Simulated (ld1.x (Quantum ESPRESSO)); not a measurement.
# Pseudopotential generation for berkelium: ultrasoft, BLYP, part 2 of 2

Task: generate the file, and judge it by its errors in other configurations, its logarithmic derivatives, its ghosts and its cutoff.

ld1.x (Quantum ESPRESSO) 7.5; BLYP, scalar-relativistic. Earlier steps stand in the parts before.

**3. Transferability test**

File Bk.test.in:

```
 &input
   title='Bk', zed=97., rel=1, dft='BLYP', iswitch=2,
   config='[Rn] 5f9 6d0 7s2 7p0'
 /
 &test
   file_pseudo='Bk.UPF', nconf=8,
   configts(1)='5d10 5f9 6s2 6p6 6d0 7s2 7p0',
   configts(2)='5d10 5f9 6s2 6p6 6d0 7s1 7p0',
   configts(3)='5d10 5f9 6s2 6p6 6d0 7s0 7p0',
   configts(4)='5d10 5f8 6s2 6p6 6d0 7s0 7p0',
   configts(5)='5d10 5f9 6s1 6p6 6d0 7s2 7p0',
   configts(6)='5d10 5f9 6s2 6p6 6d1 7s1 7p0',
   configts(7)='5d10 5f8 6s2 6p6 6d1 7s2 7p0',
   configts(8)='5d10 5f9 6s2 6p6 6d0.5 7s1.5 7p0'
 /
```

The run is started by

```
ld1.x < Bk.test.in > Bk.test.out
```

Bk.test.out, the pseudopotential blocks, each with the warnings that came before it:

```text
     ---------------------- Testing the pseudopotential ----------------------

     Bk
     scalar relativistic calculation

     atomic number is 97.00   valence charge is 29.00
     dft =BLYP   lsd =0 sic =0 latt =0  beta=0.20 tr2=1.0E-14
     mesh =1295 r(mesh) =  99.51307 xmin = -7.00 dx = 0.01250

     n l     nl             e AE (Ry)        e PS (Ry)    De AE-PS (Ry)
     3 2     5D   1(10.00)       -8.90221       -8.90216       -0.00005
     4 3     5F   1( 9.00)       -0.24539       -0.24537       -0.00002
     1 0     6S   1( 2.00)       -3.98789       -3.98787       -0.00001
     2 1     6P   1( 6.00)       -1.72892       -1.72891       -0.00001
     4 2     6D   1( 0.00)       -0.05839       -0.05837       -0.00003
     2 0     7S   1( 2.00)       -0.28320       -0.28319       -0.00000
     3 1     7P   1( 0.00)       -0.05942       -0.05942        0.00000

     eps = 3.6E-15  iter =  7

     Etot =  -64157.611311 Ry,  -32078.805655 Ha, -872908.770997 eV
     Etotps =  -871.328962 Ry,    -435.664481 Ha,  -11855.034462 eV

     Ekin =     210.216910 Ry,     105.108455 Ha,    2860.146773 eV
     Encl =   -1797.245520 Ry,    -898.622760 Ha,  -24452.771011 eV
     Ehrt =     636.226546 Ry,     318.113273 Ha,    8656.303138 eV
     Ecxc =    -213.144823 Ry,    -106.572412 Ha,   -2899.983053 eV
     (Ecc =    -134.003933 Ry,     -67.001966 Ha,   -1823.216385 eV)
     Epseu=     292.617925 Ry,     146.308963 Ha,    3981.269692 eV

     ---------------------- End of pseudopotential test ----------------------

     ---------------------- Testing the pseudopotential ----------------------

     Bk
     scalar relativistic calculation

     atomic number is 97.00   valence charge is 29.00
     dft =BLYP   lsd =0 sic =0 latt =0  beta=0.20 tr2=1.0E-14
     mesh =1295 r(mesh) =  99.51307 xmin = -7.00 dx = 0.01250

     n l     nl             e AE (Ry)        e PS (Ry)    De AE-PS (Ry)
     3 2     5D   1(10.00)       -9.38308       -9.39750        0.01442  !
     4 3     5F   1( 9.00)       -0.72731       -0.72889        0.00158
     1 0     6S   1( 2.00)       -4.47344       -4.47402        0.00058
     2 1     6P   1( 6.00)       -2.21335       -2.21302       -0.00033
     4 2     6D   1( 0.00)       -0.48001       -0.47905       -0.00096
     2 0     7S   1( 1.00)       -0.68430       -0.68457        0.00027
     3 1     7P   1( 0.00)       -0.37713       -0.37552       -0.00161

     eps = 1.5E-15  iter = 12

     Etot =  -64157.132770 Ry,  -32078.566385 Ha, -872902.260126 eV
     Etotps =  -870.849911 Ry,    -435.424955 Ha,  -11848.516644 eV
     dEtot_ae =       0.478540 Ry
     dEtot_ps =       0.479051 Ry,   Delta E=      -0.000511 Ry

     Ekin =     209.545785 Ry,     104.772893 Ha,    2851.015653 eV
     Encl =   -1782.850624 Ry,    -891.425312 Ha,  -24256.918478 eV
     Ehrt =     622.364134 Ry,     311.182067 Ha,    8467.695412 eV
     Ecxc =    -212.810216 Ry,    -106.405108 Ha,   -2895.430495 eV
     (Ecc =    -134.003933 Ry,     -67.001966 Ha,   -1823.216385 eV)
     Epseu=     292.901010 Ry,     146.450505 Ha,    3985.121264 eV

     ---------------------- End of pseudopotential test ----------------------

     ---------------------- Testing the pseudopotential ----------------------

     Bk
     scalar relativistic calculation

     atomic number is 97.00   valence charge is 29.00
     dft =BLYP   lsd =0 sic =0 latt =0  beta=0.20 tr2=1.0E-14
     mesh =1295 r(mesh) =  99.51307 xmin = -7.00 dx = 0.01250

     n l     nl             e AE (Ry)        e PS (Ry)    De AE-PS (Ry)
     3 2     5D   1(10.00)       -9.93867       -9.98083        0.04216  !
     4 3     5F   1( 9.00)       -1.28271       -1.28774        0.00503  !
     1 0     6S   1( 2.00)       -5.03367       -5.03582        0.00214
     2 1     6P   1( 6.00)       -2.76916       -2.76873       -0.00043
     4 2     6D   1( 0.00)       -0.97153       -0.96862       -0.00292
     2 0     7S   1( 0.00)       -1.13292       -1.13436        0.00144
     3 1     7P   1( 0.00)       -0.74305       -0.73345       -0.00959  !

     eps = 7.1E-15  iter = 15

     Etot =  -64156.227907 Ry,  -32078.113954 Ha, -872889.948833 eV
     Etotps =  -869.943660 Ry,    -434.971830 Ha,  -11836.186473 eV
     dEtot_ae =       1.383404 Ry
     dEtot_ps =       1.385302 Ry,   Delta E=      -0.001898 Ry

     Ekin =     208.291173 Ry,     104.145586 Ha,    2833.945776 eV
     Encl =   -1765.852040 Ry,    -882.926020 Ha,  -24025.640951 eV
     Ehrt =     606.736940 Ry,     303.368470 Ha,    8255.076606 eV
     Ecxc =    -212.407864 Ry,    -106.203932 Ha,   -2889.956212 eV
     (Ecc =    -134.003933 Ry,     -67.001966 Ha,   -1823.216385 eV)
     Epseu=     293.288131 Ry,     146.644066 Ha,    3990.388307 eV

     ---------------------- End of pseudopotential test ----------------------

     Warning: n=1, l=0 expected 0 nodes, found 1
     Warning: n=2, l=1 expected 0 nodes, found 1
     ---------------------- Testing the pseudopotential ----------------------

     Bk
     scalar relativistic calculation

     atomic number is 97.00   valence charge is 29.00
     dft =BLYP   lsd =0 sic =0 latt =0  beta=0.20 tr2=1.0E-14
     mesh =1295 r(mesh) =  99.51307 xmin = -7.00 dx = 0.01250

     n l     nl             e AE (Ry)        e PS (Ry)    De AE-PS (Ry)
     3 2     5D   1(10.00)      -11.05836      -11.10936        0.05100  !
     4 3     5F   1( 8.00)       -2.32181       -2.34610        0.02429  !
     1 0     6S   1( 2.00)       -6.04687       -6.06357        0.01670  !
     2 1     6P   1( 6.00)       -3.70251       -3.71362        0.01112  !
     4 2     6D   1( 0.00)       -1.71274       -1.71885        0.00611  !
     2 0     7S   1( 0.00)       -1.75701       -1.76721        0.01020  !
     3 1     7P   1( 0.00)       -1.25734       -1.18332       -0.07402  !

     eps = 5.3E-15  iter = 24

     Etot =  -64154.433430 Ry,  -32077.216715 Ha, -872865.533730 eV
     Etotps =  -868.139804 Ry,    -434.069902 Ha,  -11811.643757 eV
     dEtot_ae =       3.177881 Ry
     dEtot_ps =       3.189158 Ry,   Delta E=      -0.011277 Ry

     Ekin =     208.875795 Ry,     104.437897 Ha,    2841.899966 eV
     Encl =   -1732.253124 Ry,    -866.126562 Ha,  -23568.504421 eV
     Ehrt =     578.404568 Ry,     289.202284 Ha,    7869.595053 eV
     Ecxc =    -211.237946 Ry,    -105.618973 Ha,   -2874.038676 eV
     (Ecc =    -134.003933 Ry,     -67.001966 Ha,   -1823.216385 eV)
     Epseu=     288.070904 Ry,     144.035452 Ha,    3919.404320 eV

     ---------------------- End of pseudopotential test ----------------------

     ---------------------- Testing the pseudopotential ----------------------

     Bk
     scalar relativistic calculation

     atomic number is 97.00   valence charge is 29.00
     dft =BLYP   lsd =0 sic =0 latt =0  beta=0.20 tr2=1.0E-14
     mesh =1295 r(mesh) =  99.51307 xmin = -7.00 dx = 0.01250

     n l     nl             e AE (Ry)        e PS (Ry)    De AE-PS (Ry)
     3 2     5D   1(10.00)       -9.77932       -9.75881       -0.02052  !
     4 3     5F   1( 9.00)       -1.08427       -1.08969        0.00542  !
     1 0     6S   1( 1.00)       -4.82529       -4.83165        0.00636  !
     2 1     6P   1( 6.00)       -2.50874       -2.51711        0.00837  !
     4 2     6D   1( 0.00)       -0.63196       -0.63796        0.00600  !
     2 0     7S   1( 2.00)       -0.78081       -0.78144        0.00064
     3 1     7P   1( 0.00)       -0.42810       -0.42165       -0.00646  !

     eps = 6.8E-15  iter = 16

     Etot =  -64153.222232 Ry,  -32076.611116 Ha, -872849.054539 eV
     Etotps =  -866.931077 Ry,    -433.465538 Ha,  -11795.198191 eV
     dEtot_ae =       4.389079 Ry
     dEtot_ps =       4.397885 Ry,   Delta E=      -0.008806 Ry

     Ekin =     213.987713 Ry,     106.993856 Ha,    2911.451155 eV
     Encl =   -1772.730557 Ry,    -886.365279 Ha,  -24119.227952 eV
     Ehrt =     612.774815 Ry,     306.387407 Ha,    8337.226080 eV
     Ecxc =    -212.304219 Ry,    -106.152109 Ha,   -2888.546049 eV
     (Ecc =    -134.003933 Ry,     -67.001966 Ha,   -1823.216385 eV)
     Epseu=     291.341172 Ry,     145.670586 Ha,    3963.898575 eV

     ---------------------- End of pseudopotential test ----------------------

     ---------------------- Testing the pseudopotential ----------------------

     Bk
     scalar relativistic calculation

     atomic number is 97.00   valence charge is 29.00
     dft =BLYP   lsd =0 sic =0 latt =0  beta=0.20 tr2=1.0E-14
     mesh =1295 r(mesh) =  99.51307 xmin = -7.00 dx = 0.01250

     n l     nl             e AE (Ry)        e PS (Ry)    De AE-PS (Ry)
     3 2     5D   1(10.00)       -8.88942       -8.93352        0.04410  !
     4 3     5F   1( 9.00)       -0.23104       -0.23217        0.00113
     1 0     6S   1( 2.00)       -3.97068       -3.97191        0.00123
     2 1     6P   1( 6.00)       -1.71416       -1.71438        0.00022
     4 2     6D   1( 1.00)       -0.05924       -0.05821       -0.00104
     2 0     7S   1( 1.00)       -0.28616       -0.28847        0.00230
     3 1     7P   1( 0.00)       -0.06786       -0.06554       -0.00232

     eps = 6.4E-15  iter = 21

     Etot =  -64157.385621 Ry,  -32078.692810 Ha, -872905.700331 eV
     Etotps =  -871.101225 Ry,    -435.550613 Ha,  -11851.935950 eV
     dEtot_ae =       0.225690 Ry
     dEtot_ps =       0.227736 Ry,   Delta E=      -0.002047 Ry

     Ekin =     212.399069 Ry,     106.199535 Ha,    2889.836554 eV
     Encl =   -1796.259548 Ry,    -898.129774 Ha,  -24439.356173 eV
     Ehrt =     636.154326 Ry,     318.077163 Ha,    8655.320541 eV
     Ecxc =    -213.039060 Ry,    -106.519530 Ha,   -2898.544079 eV
     (Ecc =    -134.003933 Ry,     -67.001966 Ha,   -1823.216385 eV)
     Epseu=     289.643987 Ry,     144.821994 Ha,    3940.807207 eV

     ---------------------- End of pseudopotential test ----------------------

     ---------------------- Testing the pseudopotential ----------------------

     Bk
     scalar relativistic calculation

     atomic number is 97.00   valence charge is 29.00
     dft =BLYP   lsd =0 sic =0 latt =0  beta=0.20 tr2=1.0E-14
     mesh =1295 r(mesh) =  99.51307 xmin = -7.00 dx = 0.01250

     n l     nl             e AE (Ry)        e PS (Ry)    De AE-PS (Ry)
     3 2     5D   1(10.00)       -9.26703       -9.28005        0.01302  !
     4 3     5F   1( 8.00)       -0.53747       -0.53758        0.00011
     1 0     6S   1( 2.00)       -4.25371       -4.25560        0.00190
     2 1     6P   1( 6.00)       -1.93457       -1.93731        0.00274
     4 2     6D   1( 1.00)       -0.13081       -0.12983       -0.00098
     2 0     7S   1( 2.00)       -0.33044       -0.33306        0.00262
     3 1     7P   1( 0.00)       -0.07446       -0.06251       -0.01195  !

     eps = 6.3E-15  iter = 22

     Etot =  -64157.311421 Ry,  -32078.655711 Ha, -872904.690791 eV
     Etotps =  -871.032985 Ry,    -435.516493 Ha,  -11851.007500 eV
     dEtot_ae =       0.299890 Ry
     dEtot_ps =       0.295976 Ry,   Delta E=       0.003913 Ry

     Ekin =     215.955046 Ry,     107.977523 Ha,    2938.218088 eV
     Encl =   -1785.693901 Ry,    -892.846950 Ha,  -24295.603228 eV
     Ehrt =     627.886135 Ry,     313.943067 Ha,    8542.826064 eV
     Ecxc =    -212.534486 Ry,    -106.267243 Ha,   -2891.678993 eV
     (Ecc =    -134.003933 Ry,     -67.001966 Ha,   -1823.216385 eV)
     Epseu=     283.354220 Ry,     141.677110 Ha,    3855.230569 eV

     ---------------------- End of pseudopotential test ----------------------

     ---------------------- Testing the pseudopotential ----------------------

     Bk
     scalar relativistic calculation

     atomic number is 97.00   valence charge is 29.00
     dft =BLYP   lsd =0 sic =0 latt =0  beta=0.20 tr2=1.0E-14
     mesh =1295 r(mesh) =  99.51307 xmin = -7.00 dx = 0.01250

     n l     nl             e AE (Ry)        e PS (Ry)    De AE-PS (Ry)
     3 2     5D   1(10.00)       -8.89398       -8.91618        0.02220  !
     4 3     5F   1( 9.00)       -0.23636       -0.23606       -0.00030
     1 0     6S   1( 2.00)       -3.97737       -3.97717       -0.00020
     2 1     6P   1( 6.00)       -1.71969       -1.71903       -0.00066
     4 2     6D   1( 0.50)       -0.05772       -0.05667       -0.00104
     2 0     7S   1( 1.50)       -0.28369       -0.28451        0.00081
     3 1     7P   1( 0.00)       -0.06334       -0.06179       -0.00154

     eps = 3.6E-15  iter = 11

     Etot =  -64157.498732 Ry,  -32078.749366 Ha, -872907.239287 eV
     Etotps =  -871.215766 Ry,    -435.607883 Ha,  -11853.494361 eV
     dEtot_ae =       0.112579 Ry
     dEtot_ps =       0.113195 Ry,   Delta E=      -0.000617 Ry

     Ekin =     211.397675 Ry,     105.698837 Ha,    2876.211890 eV
     Encl =   -1796.802765 Ry,    -898.401382 Ha,  -24446.747018 eV
     Ehrt =     636.255287 Ry,     318.127643 Ha,    8656.694182 eV
     Ecxc =    -213.090968 Ry,    -106.545484 Ha,   -2899.250322 eV
     (Ecc =    -134.003933 Ry,     -67.001966 Ha,   -1823.216385 eV)
     Epseu=     291.025005 Ry,     145.512502 Ha,    3959.596907 eV

     ---------------------- End of pseudopotential test ----------------------
```

The tests as a table, with energies relative to 5d10 5f9 6s2 6p6 6d0 7s2 7p0. A star marks tests that logged a warning.

```tsv
valence configuration	charge	ΔE all-electron (eV)	error AE − PS (meV)
5d10 5f9 6s2 6p6 6d0 7s1 7p0	+1	6.511	-7.0
5d10 5f9 6s2 6p6 6d0 7s0 7p0	+2	18.822	-26
5d10 5f8 6s2 6p6 6d0 7s0 7p0 *	+3	43.237	-153
5d10 5f9 6s1 6p6 6d0 7s2 7p0	+1	59.716	-120
5d10 5f9 6s2 6p6 6d1 7s1 7p0	0	3.071	-28
5d10 5f8 6s2 6p6 6d1 7s2 7p0	0	4.080	+53
5d10 5f9 6s2 6p6 6d0.5 7s1.5 7p0	0	1.532	-8.4
```

**4. Logarithmic derivatives**

Taken from the files of the generation run. The phase is arctan(r·u′/u) with u = r·R, unwrapped, with energies in Ry. A pole is an energy at which the radial function vanishes at the test radius. The pseudo phase is shifted by a multiple of π to meet the all-electron one at the reference energy. Levels narrower than the energy grid can be missing from the poles. Left out: s, p, d, where the overlap operator is not positive , so their phases aren't trusted. The last column is the largest difference on the grid between −1 and +1 Ry.

| channel | radius (bohr) | reference (Ry) | poles AE | poles PS | window around the reference with phases within 0.05 rad (Ry) | largest difference near zero (rad) |
| --- | --- | --- | --- | --- | --- | --- |
| f | 3.22 | -0.25 | -0.20, 3.38 | -0.20, 3.38 | the whole range | 0.000 |

Phases (rad) along the scan:

| E (Ry) | f AE | f PS |
| --- | --- | --- |
| -11.00 | 1.479 | 1.479 |
| -10.52 | 1.477 | 1.477 |
| -10.04 | 1.475 | 1.475 |
| -9.56 | 1.473 | 1.473 |
| -9.08 | 1.471 | 1.471 |
| -8.60 | 1.468 | 1.468 |
| -8.12 | 1.465 | 1.465 |
| -7.64 | 1.462 | 1.462 |
| -7.16 | 1.459 | 1.459 |
| -6.68 | 1.455 | 1.455 |
| -6.20 | 1.451 | 1.451 |
| -5.72 | 1.447 | 1.447 |
| -5.24 | 1.442 | 1.442 |
| -4.76 | 1.436 | 1.436 |
| -4.28 | 1.430 | 1.430 |
| -3.80 | 1.422 | 1.422 |
| -3.32 | 1.413 | 1.413 |
| -2.84 | 1.402 | 1.402 |
| -2.36 | 1.389 | 1.389 |
| -1.88 | 1.372 | 1.372 |
| -1.40 | 1.348 | 1.348 |
| -0.92 | 1.309 | 1.309 |
| -0.44 | 1.180 | 1.180 |
| 0.04 | -1.822 | -1.822 |
| 0.52 | -1.967 | -1.967 |
| 1.00 | -2.235 | -2.234 |
| 1.48 | -3.194 | -3.194 |
| 1.96 | -4.236 | -4.236 |
| 2.44 | -4.524 | -4.524 |
| 2.92 | -4.643 | -4.643 |
| 3.40 | -4.715 | -4.715 |
| 3.88 | -4.773 | -4.774 |
| 4.36 | -4.835 | -4.836 |
| 4.84 | -4.924 | -4.925 |

**5. Plane-wave convergence, by spherical Bessel functions**

This step uses the generator's waves and projectors in a separate script. Basis: spherical Bessel functions vanishing at 20 bohr, q² up to the cutoff; potential fixed at the reference.

No cutoffs are read. The overlap operator is not positive in s, p, d (lowest eigenvalue -0.845), so the test is not defined there. The ghost test is not conclusive.

**6. Outcome**

What follows sums up all 2 parts.

```
                                                quantity                                                                    value
                                                 cutoffs                                                           not determined
                                            bound ghosts                                                           not determined
                            largest test error (AE − PS)  -153 meV, for 5d10 5f8 6s2 6p6 6d0 7s0 7p0 (this test logged a warning)
largest phase difference near zero energy, channels read                                                                0.000 rad
         lowest eigenvalue of the overlap (Bessel basis)                                                               -0.845 (p)
               density cutoff estimated by the generator                                                                   476 Ry
```

The overlap operator is not positive definite in s, p, d, so a plane-wave run would break down once the basis is large enough. By total energies transferability is poor: the largest error is 153 meV on 43.2 eV, for 5d10 5f8 6s2 6p6 6d0 7s0 7p0. No cutoffs are read. Ghosts could not be judged. Near zero energy the phases of the channels with partial waves that could be evaluated agree within 0.001 rad.

Timing: the run behind this took 4.9 s on one thread (processor not recorded).
